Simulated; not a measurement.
# Ca3CdF8: the cell at several levels of theory

Cell and atoms of Ca3CdF8, fluorite host are relaxed in turn with PBE, r2SCAN and PBEsol. This is a trial cell built on a prototype, not taken from a measured structure, and it needn't be the compound's ground state.

The runs shown are made with an electronic-structure code. PAW datasets, plane waves, zero pressure. The calculation is spin-unpolarised, and the structure need not be a phase that has been made.

### Step 1. The structure to begin with

The symmetry is Cmmm (No. 65, orthorhombic); a = 7.631 Å, b = 10.791 Å, c = 3.815 Å in the conventional setting, 13.09 Å³ an atom. Near Ca stand 8 F at 2.34 Å; near F stand 1 Cd at 2.34 Å and 3 Ca at 2.34 Å; near Cd stand 8 F at 2.34 Å; near F stand 4 Ca at 2.34 Å; near F stand 2 Ca at 2.34 Å and 2 Cd at 2.34 Å.

As a file:

```xyz
12
Lattice="3.8153 -5.3957 0.0000 3.8153 5.3957 0.0000 0.0000 0.0000 3.8153" Properties=species:S:1:pos:R:3 pbc="T T T"
Ca    1.9077    2.6979    0.0000
F     1.9077   -1.3489    1.9077
F     1.9077    1.3489    1.9077
Cd    3.8153    0.0000    1.9077
F     3.8153   -4.0468    0.0000
F     3.8153   -1.3489    0.0000
Ca    0.0000    0.0000    1.9077
F     3.8153    1.3489    0.0000
F     3.8153    4.0468    0.0000
Ca    1.9077   -2.6979    0.0000
F     5.7230   -1.3489    1.9077
F     5.7230    1.3489    1.9077
```

### Step 2. Relaxation with PBE

File input.yaml:

```yaml
crystal:
  lattice:
    - [3.81533727, -5.39570171, 0.0]
    - [3.81533727, 5.39570171, 0.0]
    - [0.0, 0.0, 3.81533727]
  atoms:
    - { symbol: Ca, position: [0.0, 0.5, 0.0] }
    - { symbol: F, position: [0.375, 0.125, 0.5] }
    - { symbol: F, position: [0.125, 0.375, 0.5] }
    - { symbol: Cd, position: [0.5, 0.5, 0.5] }
    - { symbol: F, position: [0.875, 0.125, 0.0] }
    - { symbol: F, position: [0.625, 0.375, 0.0] }
    - { symbol: Ca, position: [0.0, 0.0, 0.5] }
    - { symbol: F, position: [0.375, 0.625, 0.0] }
    - { symbol: F, position: [0.125, 0.875, 0.0] }
    - { symbol: Ca, position: [0.5, 0.0, 0.0] }
    - { symbol: F, position: [0.875, 0.625, 0.5] }
    - { symbol: F, position: [0.625, 0.875, 0.5] }
kpoints:
  mp_grid: { grid: [4, 4, 6] }
hamiltonian:
  xc: pbe
scf:
  occupations: { method: fermi_dirac, width: 0.02 }
relax:
  f_tol: 0.005
  cell: {}
output:
  write_density: true
  write_potential: true
  elf: true
  volumetric_format: npy
```

What it wrote:

```text
Engine: dft, x86_64-unknown-linux-gnu
Pseudopotentials: kind: paw
Pseudopotential: Ca, paw, valence charge 10, recommended cutoff 420 eV (normal), Ca.paw
Pseudopotential: F, paw, valence charge 7, recommended cutoff 420 eV (normal), F.paw
Pseudopotential: Cd, paw, valence charge 20, recommended cutoff 420 eV (normal), Cd.paw
Functional definition: PBE
  parameter kappa = 0.804
  parameter beta = 0.06672455060314922
  exchange = pbe_x(kappa = kappa, mu = beta*pi^2/3)
  correlation = pbe_c(beta = beta)
Crystal: 12 atoms, lattice volume = 157.088 Å³
Basis set: ecut = 420 eV, 3079 PW (Γ), exchange–correlation on 90×90×54 points (8 copies of the dense FFT grid, shifted against one another)
Bands: 65, of which v1, the nominal top of the filled ones, is band 53 counted from 1 (52 counted from 0)
Symmetry: 8 space group operations
Space group: Cmmm (ITA 65), of the structure as read, at distance tolerance 5.4e-5 Å
k-points: 28 of 96
Non-local potential: Ca, projectors of the file, l = 0: 3, l = 1: 2, l = 2: 2
Non-local potential: F, projectors of the file, l = 0: 2, l = 1: 2, l = 2: 1
Non-local potential: Cd, projectors of the file, l = 0: 3, l = 1: 2, l = 2: 2, l = 3: 1
PAW form: soft (Blöchl's): semilocal exchange-correlation on the pseudo side does not see the compensation charge
PAW one-centre angular grid: Ca, 110 points (default); XC on 64 Gauss nodes
PAW one-centre angular grid: F, 110 points (default); XC on 64 Gauss nodes
PAW one-centre angular grid: Cd, 590 points (default); XC on 64 Gauss nodes
Initial density: superposition of atomic densities (neutral atoms: chi_scale 0, normalization atom), corrected by the library's trained network
Initial wavefunctions: pseudopotential atomic-orbital guess
Functional: x = pbe(κ = 0.804, μ = 0.2195149727645171), c = pbe(β = 0.06672455060314922)
SCF iter   1: F=—  HF=-20191.430022 eV  |F-HF|=—  |Δ(HF+E_count)|=         —  Δρ=8.84e-4  dr2=9.48e-4  ethr=1.77e-3  ⟨swp⟩=8.9  Hψ=8375  notcnv=0  defer=11
preconditioner: auto → Resta (q_TF=auto, 2.555 Å⁻¹)  ε∞=3.7  [insulator: Δε(μ)=5.384 eV  Ē_g=17.269 eV  σ=0.020 eV  W_gap=1.00  n_scr=48 (ndim 8)  ℏωp=28.4 eV  f_vac=0.121  D(μ)=0.00/eV (n_scr^D=0)  ε∞_Penn≈3.7]
SCF iter   2: F=—  HF=-20191.430794 eV  |F-HF|=—  |Δ(HF+E_count)|=   7.73e-4  Δρ=5.02e-4  dr2=2.37e-4  ethr=8.94e-7  ⟨swp⟩=2.9  Hψ=4294  notcnv=0  defer=98
SCF iter   3: F=—  HF=-20191.431447 eV  |F-HF|=—  |Δ(HF+E_count)|=   6.53e-4  Δρ=2.09e-4  dr2=5.87e-5  ethr=2.24e-7  ⟨swp⟩=2.0  Hψ=2807  notcnv=0  defer=98
SCF iter   4: F=—  HF=-20191.432639 eV  |F-HF|=—  |Δ(HF+E_count)|=   1.19e-3  Δρ=5.72e-5  dr2=4.19e-6  ethr=5.54e-8  ⟨swp⟩=2.1  Hψ=3052  notcnv=0  defer=98
SCF iter   5: F=—  HF=-20191.432639 eV  |F-HF|=—  |Δ(HF+E_count)|=   8.94e-7  Δρ=2.59e-5  dr2=5.93e-7  ethr=3.95e-9  ⟨swp⟩=2.0  Hψ=2942  notcnv=0  defer=98
SCF iter   6: F=—  HF=-20191.432640 eV  |F-HF|=—  |Δ(HF+E_count)|=   1.79e-7  Δρ=1.05e-5  dr2=1.15e-7  ethr=9.43e-11  ⟨swp⟩=9.0  Hψ=12683  notcnv=0
SCF iter   7: F=-20191.432640 eV  HF=-20191.432640 eV  |F-HF|=1.64e-8  |Δ(HF+E_count)|=   4.29e-8  Δρ=2.66e-6  dr2=8.49e-9  ethr=9.43e-11  ⟨swp⟩=8.0  Hψ=11406  notcnv=0
SCF 1 converged in 7 iterations: F = -20191.432640 eV  dr2 = 8.49e-9
relax step   1: F+E_penalty+E_count = -20191.43263971 eV  Δ(F+E_penalty+E_count) = +0.000e0 eV  max|allowed force component| = 2.860e-2 eV/Å  Δτ_max = 0.0000 Å  P = +5.612 GPa  Ω = 157.088 Å³  (7 SCF iters, dr2 threshold 1.00e-7 eV, accepted)
[... from here on, the SCF cycles and remarks between the steps are left out ...]
relax step   2: F+E_penalty+E_count = -20191.54755555 eV  Δ(F+E_penalty+E_count) = -1.149e-1 eV  max|allowed force component| = 3.460e-2 eV/Å  Δτ_max = 0.0039 Å  P = +0.264 GPa  Ω = 165.283 Å³  energy of the carried Pulay correction = -3.047e-2 eV  (8 SCF iters, dr2 threshold 1.20e-6 eV, accepted)
relax step   3: F+E_penalty+E_count = -20191.54658881 eV  Δ(F+E_penalty+E_count) = +9.667e-4 eV  max|allowed force component| = 5.618e-3 eV/Å  Δτ_max = 0.0045 Å  P = +0.012 GPa  Ω = 165.730 Å³  energy of the carried Pulay correction = -3.209e-2 eV  (6 SCF iters, dr2 threshold 1.96e-7 eV, accepted)
relax step   4: F+E_penalty+E_count = -20191.54651129 eV  Δ(F+E_penalty+E_count) = +7.752e-5 eV  max|allowed force component| = 1.178e-3 eV/Å  Δτ_max = 0.0008 Å  P = -0.002 GPa  Ω = 165.754 Å³  energy of the carried Pulay correction = -3.218e-2 eV  (6 SCF iters, dr2 threshold 1.97e-9 eV, accepted)
relax step   5: F+E_penalty+E_count = -20191.59228134 eV  Δ(F+E_penalty+E_count) = -4.577e-2 eV  max|allowed force component| = 1.321e-3 eV/Å  Δτ_max = 0.0000 Å  P = +0.534 GPa  Ω = 165.754 Å³  stress off target by 5.50e-1 GPa  SCF on the basis re-selected at this cell (its energy is not comparable with the rows above)  (8 SCF iters)
relax step   6: F+E_penalty+E_count = -20191.59054926 eV  Δ(F+E_penalty+E_count) = +1.732e-3 eV  max|allowed force component| = 1.198e-3 eV/Å  Δτ_max = 0.0004 Å  P = +0.055 GPa  Ω = 166.683 Å³  energy of the carried Pulay correction = -3.436e-3 eV  (5 SCF iters, dr2 threshold 7.55e-7 eV, accepted)
relax step   7: F+E_penalty+E_count = -20191.59016096 eV  Δ(F+E_penalty+E_count) = +3.883e-4 eV  max|allowed force component| = 5.917e-4 eV/Å  Δτ_max = 0.0002 Å  P = +0.001 GPa  Ω = 166.791 Å³  energy of the carried Pulay correction = -3.846e-3 eV  (6 SCF iters, dr2 threshold 1.01e-8 eV, accepted)
relax step   8: F+E_penalty+E_count = -20191.59408906 eV  Δ(F+E_penalty+E_count) = -3.928e-3 eV  max|allowed force component| = 5.881e-4 eV/Å  Δτ_max = 0.0000 Å  P = +0.019 GPa  Ω = 166.791 Å³  stress off target by 2.01e-2 GPa  SCF on the basis re-selected at this cell (its energy is not comparable with the rows above)  (6 SCF iters)
basis re-selected at this cell: Δ(F+E_penalty+E_count) = -3.928e-3 eV, ΔP = +0.019 GPa vs the last step (what re-selecting the basis moved, of the pressure what is left beyond the Pulay correction that the steps carried, after the strain that the cell walked since its last selection, with what the two solves' SCF thresholds leave and, on support functions, any second-order correction that the steps lacked; it is no measure of the basis error at this ecutwfc). The dense FFT grid was sized anew with the basis: this SCF ran on 48×48×27 points, the steps before it on 45×45×27, so part of this shift can come from that change (see relax.cell in the input reference). This SCF's stress stands 2.01e-2 GPa from its target on what of the cell is left free (relax.cell.stress_tol is 5.00e-2 GPa) and its largest allowed force component is 5.88e-4 eV/Å (relax.f_tol is 5.00e-3 eV/Å): within both
SCF converged after 6 iterations
Free energy (F): -20191.594089 eV
Harris-Foulkes:  -20191.594089 eV  (|F-HF|=6.91e-11)
Internal energy: -20191.594089 eV  (E = F + TS)
E sigma→0 (E₀):  -20191.594089 eV
Fermi energy:    6.287688 eV
--- Per-component energies (eV) ---
  E_band       = -1103.421517
  E_kinetic    = 2996.318904
  E_local      = -10296.209517  (includes V_loc(G=0)·N_el)
  E_nonlocal   = 813.946496
  E_hartree    = 4104.642391
  E_xc         = -1231.264154
  E_vxc        = -1558.959658  (∫ρ·V_xc dr)
  E_paw        = -8266.010699  (= ΣΔE_a)
  E_vpaw       = -1267.819174  (= ΣTr[D̂ρ^β])
  E_aug_tail   = 0.016347  (compensation charges beyond the density's cutoff)
  E_ewald      = -8313.033857
  E_smearing   = -0.000000  (= −TS)
  E_closure    = -0.000000  (closes the sum)
  Σ components = -20191.594089   (vs F -20191.594089, Δ=0.00e0)
--- Forces (eV/Å), atoms counted from 1 ---
  atom   1  Ca    -0.00000000     0.00000000     0.00000000
  atom   2  F      0.00013101    -0.00013987     0.00000000
  atom   3  F      0.00013101     0.00013987    -0.00000000
  atom   4  Cd    -0.00000000     0.00000000     0.00000000
  atom   5  F      0.00000000    -0.00020041     0.00000000
  atom   6  F     -0.00000000     0.00058809    -0.00000000
  atom   7  Ca     0.00000000     0.00000000     0.00000000
  atom   8  F      0.00000000    -0.00058809     0.00000000
  atom   9  F     -0.00000000     0.00020041    -0.00000000
  atom  10  Ca    -0.00000000    -0.00000000     0.00000000
  atom  11  F     -0.00013101    -0.00013987     0.00000000
  atom  12  F     -0.00013101     0.00013987    -0.00000000
  max |Σ_I F_I| component: 1.90e-19 eV/Å
--- Stress (GPa, compression-positive) ---
        0.020084       0.000000       0.000000
        0.000000       0.018170       0.000000
        0.000000       0.000000       0.020060
  P = ⅓ Tr σ = 0.0194 GPa (0.194 kbar)
--- Band table (eV; the first three rows and the last of 28) ---
  k-point 0: bands = ["-94.6187", "-55.7234", "-55.7213", "-55.7180", "-32.5113", "-32.4757", "-32.4724", "-16.4943", "-16.3187", "-16.2776", "-16.2434", "-15.9547", "-15.9340", "-15.8171", "-15.5276", "-13.5315", "-13.5109", "-13.4782", "-13.4738", "-13.4666", "-13.4630", "-13.1341", "-13.1174", "-12.8978", "-1.1892", "-1.0576", "-0.9826", "-0.7833", "-0.6349", "0.8727", "1.7429", "1.7739", "1.7879", "1.8763", "1.8849", "1.9776", "2.2813", "2.3056", "2.3149", "2.3664", "2.5119", "2.6143", "2.6664", "2.7636", "2.8112", "2.8131", "2.9352", "3.3281", "3.3322", "3.3342", "3.5275", "3.6095", "3.6552", "8.8110", "11.9026", "12.7697", "12.7842", "12.7856", "12.9397", "12.9411", "13.3936", "13.3995", "13.5935", "13.6162", "13.6815"]
[... 3 lines left out ...]
--- Relaxed structure (6 steps of the walk, 6 accepted, 2 SCFs on fresh bases) ---
  F+E_penalty+E_count = -20191.59408906 eV   max|allowed force component| = 5.881e-4 eV/Å   (the final SCF, on the basis selected at the relaxed cell)
  cell:  # Å, volume = 166.7913 Å³
    - [3.8951113974736544, -5.504442182581027, 0.0]
    - [3.8951113974736544, 5.504442182581027, 0.0]
    - [0.0, 0.0, 3.8896471116460933]
  atoms:
    - { symbol: Ca, position: [-8.326672684688674e-17, 0.5, 0.0] }
    - { symbol: F, position: [0.3752708068584191, 0.12513070266438514, 0.5] }
    - { symbol: F, position: [0.12513070266438514, 0.3752708068584191, 0.5] }
    - { symbol: Cd, position: [0.49999999999999994, 0.49999999999999994, 0.5] }
    - { symbol: F, position: [0.8746739486025121, 0.12532605139748776, 0.0] }
    - { symbol: F, position: [0.6249545240856991, 0.3750454759143007, 0.0] }
    - { symbol: Ca, position: [4.744870684162031e-21, 1.479177682128339e-20, 0.5] }
    - { symbol: F, position: [0.3750454759143007, 0.6249545240856991, 0.0] }
    - { symbol: F, position: [0.12532605139748776, 0.8746739486025121, 0.0] }
    - { symbol: Ca, position: [0.5, -8.326672684688674e-17, 0.0] }
    - { symbol: F, position: [0.8748692973356148, 0.6247291931415807, 0.5] }
    - { symbol: F, position: [0.6247291931415807, 0.8748692973356148, 0.5] }
```

It took 14 s on 1 × NVIDIA H100 80GB HBM3 with 2 threads of AMD EPYC 7R13 (Zen 3), shared host; peak host memory 1.1 GiB.

The path of the relaxation:

| step | energy change (meV/atom) | largest force (eV/Å) | pressure (GPa) | volume (Å³/atom) |
| --- | --- | --- | --- | --- |
| 1 | 0.0 | 0.0286 | 5.61 | 13.091 |
| 2 | -9.6 | 0.0346 | 0.26 | 13.774 |
| 3 | -9.5 | 0.0056 | 0.01 | 13.811 |
| 4 | -9.5 | 0.0012 | 0.00 | 13.813 |
| 5 | -13.3 | 0.0013 | 0.53 | 13.813 |
| 6 | -13.2 | 0.0012 | 0.05 | 13.890 |
| 7 | -13.1 | 0.0006 | 0.00 | 13.899 |
| 8 | -13.5 | 0.0006 | 0.02 | 13.899 |

Steps 5, 8 solve the same cell on a plane-wave basis chosen anew, so the energy can jump there without a move.

The table lists every geometry solved, with passes on a fresh basis, whose energies don't compare exactly with the rows above.

```
                       before   after   change
                a (Å)   7.631   7.790  +2.09 %
                b (Å)  10.791  11.009  +2.02 %
                c (Å)   3.815   3.890  +1.95 %
     volume (Å³/atom)  13.091  13.899  +6.18 %
shortest distance (Å)   2.336   2.382  +1.95 %
          space group    Cmmm    Cmmm     same
```

Axes a, b and c in the maps are those of this run's conventional cell (a, b, c = 7.790, 11.009, 3.890 Å).

Density in a lattice plane of the grid's cell (edges 7.79 and 11.01 Å, at 0.500 of the third edge), which holds F and Cd and Ca.

Values in e/Å³, 12 rows by 8 columns:
```
 0.63  0.23  4.82  0.27  1.05  0.27  4.82  0.23
 0.02  0.17  4.87  0.17  0.02  0.17  4.87  0.17
 0.01  0.03  0.09  0.03  0.01  0.03  0.09  0.03
 0.02  0.17  4.87  0.17  0.02  0.17  4.87  0.17
 1.05  0.27  4.82  0.23  0.63  0.23  4.82  0.27
26.59  0.62  0.09  0.40  6.90  0.40  0.09  0.62
 1.05  0.27  4.82  0.23  0.63  0.23  4.82  0.27
 0.02  0.17  4.87  0.17  0.02  0.17  4.87  0.17
 0.01  0.03  0.09  0.03  0.01  0.03  0.09  0.03
 0.02  0.17  4.87  0.17  0.02  0.17  4.87  0.17
 0.63  0.23  4.82  0.27  1.05  0.27  4.82  0.23
 6.90  0.40  0.09  0.62 26.59  0.62  0.09  0.40
```
Columns run along the first of these edges and rows up along the second, over one cell in 8 and 12 even steps from the bottom left corner. Atoms in the plane (fractional): F at (0.25, 0.87), F at (0.75, 0.37), F at (0.25, 0.13), F at (0.75, 0.63), Cd at (0.00, 0.50), Cd at (0.50, 0.00), Ca at (0.00, 0.00), Ca at (0.50, 0.50), F at (0.25, 0.37), F at (0.75, 0.87), F at (0.25, 0.63), F at (0.75, 0.13).

ELF in the same plane.

Ten even steps from ' ' (0.00) to '@' (0.92):
```
@@%%  ==##==..==**==..==##==  %%
::  --%%**%%::......::%%**%%--  
    ++%%**%%++      ++%%**%%++  
    ::++##**::      ::**##++::  
                                
    ::**##++::      ::++##**::  
    ++%%**%%++      ++%%**%%++  
....::%%**%%--  ::  --%%**%%::..
**==..==##==  %%@@%%  ==##==..==
@@**::      ==@@%%@@==      ::**
**==..==##==  %%@@%%  ==##==..==
....::%%**%%--  ::  --%%**%%::..
    ++%%**%%++      ++%%**%%++  
    ::**##++::      ::++##**::  
                                
    ::++##**::      ::**##++::  
    ++%%**%%++      ++%%**%%++  
::  --%%**%%::......::%%**%%--  
@@%%  ==##==..==**==..==##==  %%
%%@@==      ::**@@**::      ==@@
```
Columns run along the first of these edges and rows up along the second, over one cell in 16 and 20 even steps from the bottom left corner. Atoms in the plane (fractional): F at (0.25, 0.87), F at (0.75, 0.37), F at (0.25, 0.13), F at (0.75, 0.63), Cd at (0.00, 0.50), Cd at (0.50, 0.00), Ca at (0.00, 0.00), Ca at (0.50, 0.50), F at (0.25, 0.37), F at (0.75, 0.87), F at (0.25, 0.63), F at (0.75, 0.13).

Both are smooth fields of the valence electrons: close to the nuclei they are not physical.

The highest ELF values outside the cores: 0.83 in the shell around F, 0.6 Å from F.

(Part 1 of 3 ends here.)
